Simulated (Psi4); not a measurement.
# B2NH2OF (SMILES OB1NB1F) at MP2/def2-SVP

Aim: the vertical ionisation energy of B2NH2OF at MP2/def2-SVP, from 2 runs. 

The results are computed with Psi4 1.11.

**1. Starting point**

B2NH2OF: 7 atoms, total charge 0, spin state singlet. SMILES: `OB1NB1F`. The coordinates come from a PBE0-D4/def2-TZVP relaxation. This is one conformer, not always the lowest.

Bond lengths: O1–B2 1.347 Å, B2–N3 1.423 Å, B2–B4 1.598 Å, N3–B4 1.403 Å, B4–F5 1.317 Å, O1–H6 0.959 Å, N3–H7 1.012 Å. Angles: O1–B2–N3 134.0°, O1–B2–B4 171.0°, N3–B2–B4 55.0°, B2–N3–B4 68.8°, B2–B4–N3 56.2°, B2–B4–F5 168.4°, N3–B4–F5 135.4°, B2–O1–H6 112.9°, B2–N3–H7 144.6°, B4–N3–H7 146.6°.

**2. The energy at MP2/def2-SVP**

The input, b2fh2no.xyz:

```xyz
7
B2FH2NO
O     -1.276700     0.176400     1.308100
B     -0.379000     0.150200     0.304200
N      0.632200    -0.768200    -0.094800
B      0.587000     0.339700    -0.954100
F      1.250000     0.724100    -2.025300
H     -1.829400     0.960200     1.293400
H      1.077200    -1.650400     0.122900
```

The input, run_ase.py:

```python
import numpy as np
from ase.calculators.psi4 import Psi4
from ase.io import read

a = read('b2fh2no.xyz')
calc = Psi4(atoms=a, method='mp2', basis='def2-SVP', memory='2200MB', num_threads=1, charge=0, multiplicity=1, label='calc')
calc.psi4.set_options({'puream': True, 'e_convergence': 1e-09, 'd_convergence': 1e-08, 'scf_type': 'pk', 'num_frozen_docc': 5, 'mp2_type': 'conv'})
a.calc = calc

print(f'energy: {a.get_potential_energy():.6f} eV')
```

Started as:

```
$ python run_ase.py
```

calc.dat:

```text
[...]
  Running in c1 symmetry.
[...]
  Nuclear repulsion =  135.227784647224979
[...]
  Multiplicity = 1
[...]
  Nalpha       = 18
  Nbeta        = 18
[...]
    Number of basis functions: 80
[...]
   @RHF iter   1:  -279.06723912302130   -8.77432e-01   6.76799e-03 DIIS/ADIIS
[...]
   @RHF iter  12:  -279.18858936768476   -1.59162e-12   6.51150e-09 DIIS
[...]
    Orbital Energies [Eh]
    ---------------------
    Doubly Occupied:
       1A    -26.290561     2A    -20.576035     3A    -15.566852
       4A     -7.664408     5A     -7.640819     6A     -1.584335
       7A     -1.358261     8A     -1.181656     9A     -0.796619
      10A     -0.768518    11A     -0.751706    12A     -0.686168
      13A     -0.674905    14A     -0.610103    15A     -0.561726
      16A     -0.540970    17A     -0.457445    18A     -0.384017
[...]
  @RHF Final Energy:  -279.18858936768476
   => Energetics <=
    Nuclear Repulsion Energy =            135.2277846472249792
    One-Electron Energy =                -652.6425419274563637
    Two-Electron Energy =                 238.2261679125466287
    Total Energy =                       -279.1885893676846990
[...]
 Multipole Moments:
 ------------------------------------------------------------------------------------
     Multipole            Electronic (a.u.)      Nuclear  (a.u.)        Total (a.u.)
 ------------------------------------------------------------------------------------
 L = 1.  Multiply by 2.5417464519 to convert [e a0] to [Debye]
 Dipole X            :          1.6631180           -1.9078476           -0.2447296
 Dipole Y            :          1.5348082           -1.6539766           -0.1191684
 Dipole Z            :         -3.1608992            3.5364990            0.3755997
 Magnitude           :                                                    0.4638630
[...]
	SCS-MP2 Total Energy (a.u.)        :  -279.85323821289620
	SOS-MP2 Total Energy (a.u.)        :  -279.79160222407114
	SCSN-MP2 Total Energy (a.u.)       :  -279.51402738868120
[...]
	SOS-PI-MP2 Total Energy (a.u.)     :  -279.89210436680219
[...]
	MP2 Total Energy (a.u.)            :  -279.87600804781533
[...]
```

The script printed:

```text
energy: -7615.814094 eV
```

It took 3.9 s on 1 thread of AMD EPYC 7R43 (Zen 3), shared host; peak memory 0.36 GiB.

**3. The doublet cation**

The input, job.json:

```json
{
  "schema_name": "qcschema_input",
  "schema_version": 1,
  "molecule": {
    "schema_name": "qcschema_molecule",
    "schema_version": 2,
    "symbols": ["O", "B", "N", "B", "F", "H", "H"],
    "geometry": [-2.41261334, 0.33334769, 2.47195074, -0.7162062, 0.28383686, 0.57485469, 1.19468486, -1.45168761, -0.17914604, 1.10926924, 0.64193996, -1.8029877, 2.36215766, 1.36835069, -3.82726232, -3.45706497, 1.81451502, 2.44417177, 2.03561298, -3.118804, 0.23224734],
    "molecular_charge": 1,
    "molecular_multiplicity": 2,
    "fix_symmetry": "c1",
    "fix_com": true,
    "fix_orientation": true
  },
  "driver": "energy",
  "model": {
    "method": "mp2",
    "basis": "def2-SVP"
  },
  "keywords": {
    "reference": "uhf",
    "puream": true,
    "e_convergence": 1e-09,
    "d_convergence": 1e-08,
    "scf_type": "pk",
    "num_frozen_docc": 5,
    "mp2_type": "conv",
    "maxiter": 100
  }
}
```

Started as:

```
$ psi4 --qcschema job.json -n 1 --memory 2200MB
```

stdout:

```text
[...]
  Running in c1 symmetry.
[...]
  Nuclear repulsion =  135.227784738230014
[...]
  Multiplicity = 2
[...]
  Nalpha       = 18
  Nbeta        = 17
[...]
    Number of basis functions: 80
[...]
   @UHF iter   1:  -278.72860340659327   -5.38796e-01   6.51743e-03 DIIS/ADIIS
[...]
   @UHF iter  18:  -278.85039910692672   -1.36424e-12   4.34169e-09 DIIS
[...]
   @S^2 Observed:                7.592907727E-01
[...]
    Orbital Energies [Eh]
    ---------------------
    Alpha Occupied:
       1A    -26.549538     2A    -20.831838     3A    -15.863146
       4A     -8.008833     5A     -7.980345     6A     -1.837303
       7A     -1.610413     8A     -1.489302     9A     -1.107852
      10A     -1.019333    11A     -1.002615    12A     -0.947658
      13A     -0.923630    14A     -0.875564    15A     -0.821596
      16A     -0.815810    17A     -0.755914    18A     -0.722563
    Alpha Virtual:
      19A     -0.121821    20A     -0.047575    21A     -0.037108
      22A     -0.013368    23A     -0.005856    24A      0.046093
      25A      0.088092    26A      0.122383    27A      0.175290
[...]
  @UHF Final Energy:  -278.85039910692672
   => Energetics <=
    Nuclear Repulsion Energy =            135.2277847382300138
    One-Electron Energy =                -642.8323862114664280
    Two-Electron Energy =                 228.7542023663096700
    Total Energy =                       -278.8503991069267158
  UHF NO Occupations:
  HONO-2 :   16  A 1.9989932
  HONO-1 :   17  A 1.9973405
[...]
 Multipole Moments:
 ------------------------------------------------------------------------------------
     Multipole            Electronic (a.u.)      Nuclear  (a.u.)        Total (a.u.)
 ------------------------------------------------------------------------------------
 L = 1.  Multiply by 2.5417464519 to convert [e a0] to [Debye]
 Dipole X            :        -11.0689945           10.8651694           -0.2038251
 Dipole Y            :         -7.7552888            8.1447196            0.3894308
 Dipole Z            :         19.2896069          -19.3880232           -0.0984162
 Magnitude           :                                                    0.4504295
[...]
	SCS-MP2 Total Energy (a.u.)        :  -279.49984825050029
	SOS-MP2 Total Energy (a.u.)        :  -279.43846917807457
	SCSN-MP2 Total Energy (a.u.)       :  -279.17448060933458
[...]
	SOS-PI-MP2 Total Energy (a.u.)     :  -279.53648085659921
[...]
	MP2 Total Energy (a.u.)            :  -279.52459471682710
[...]
```

The result, in JSON:

```text
{
 "driver": "energy",
 "model": {
  "method": "mp2",
  "basis": "def2-SVP"
 },
 "success": true,
 "return_result": -279.5245947168271,
 "properties": {
  "calcinfo_nbasis": 80,
  "calcinfo_nmo": 80,
  "calcinfo_nalpha": 18,
  "calcinfo_nbeta": 17,
  "calcinfo_natom": 7,
  "nuclear_repulsion_energy": 135.22778473823,
  "return_energy": -279.5245947168271,
  "scf_one_electron_energy": -642.8323862114664,
  "scf_two_electron_energy": 228.75420236630967,
  "scf_dipole_moment": [-0.20382508762166474, 0.38943076953991795, -0.09841624765789447],
  "scf_total_energy": -278.8503991069267,
  "scf_iterations": 18,
  "mp2_same_spin_correlation_energy": -0.18413721727718657,
  "mp2_opposite_spin_correlation_energy": -0.4900583926232117,
  "mp2_singles_energy": 0.0,
  "mp2_doubles_energy": -0.6741956099003983,
  "mp2_correlation_energy": -0.6741956099003801,
  "mp2_total_energy": -279.5245947168271
 }
}
```

Wall time 4.8 s (1 thread of AMD EPYC 7R43 (Zen 3), shared host); peak memory 0.36 GiB.

**4. Summary of results**

At MP2/def2-SVP, 5 core orbitals frozen:

| quantity | value |
| --- | --- |
| singlet B2NH2OF: total energy | -279.87601 Eh |
| singlet B2NH2OF: HOMO energy (Hartree–Fock orbitals) | -10.45 eV |
| singlet B2NH2OF: LUMO energy (Hartree–Fock orbitals) | 4.25 eV |
| singlet B2NH2OF: HOMO–LUMO gap (Hartree–Fock orbitals) | 14.70 eV |
| singlet B2NH2OF: correlation energy (5 core orbitals frozen) | -687.4 mEh |
| doublet cation: total energy | -279.52459 Eh |
| doublet cation: HOMO energy (Hartree–Fock orbitals) (highest over α and β) | -19.66 eV |
| doublet cation: LUMO energy (Hartree–Fock orbitals) (lowest over α and β) | -8.03 eV |
| doublet cation: correlation energy (5 core orbitals frozen) | -674.2 mEh |
| doublet cation: ⟨S²⟩ of the reference determinant | 0.759 |
| vertical ionisation energy (to the doublet cation) | 9.562 eV |

What this shows: The vertical ionisation energy comes to 9.56 eV (221 kcal/mol).
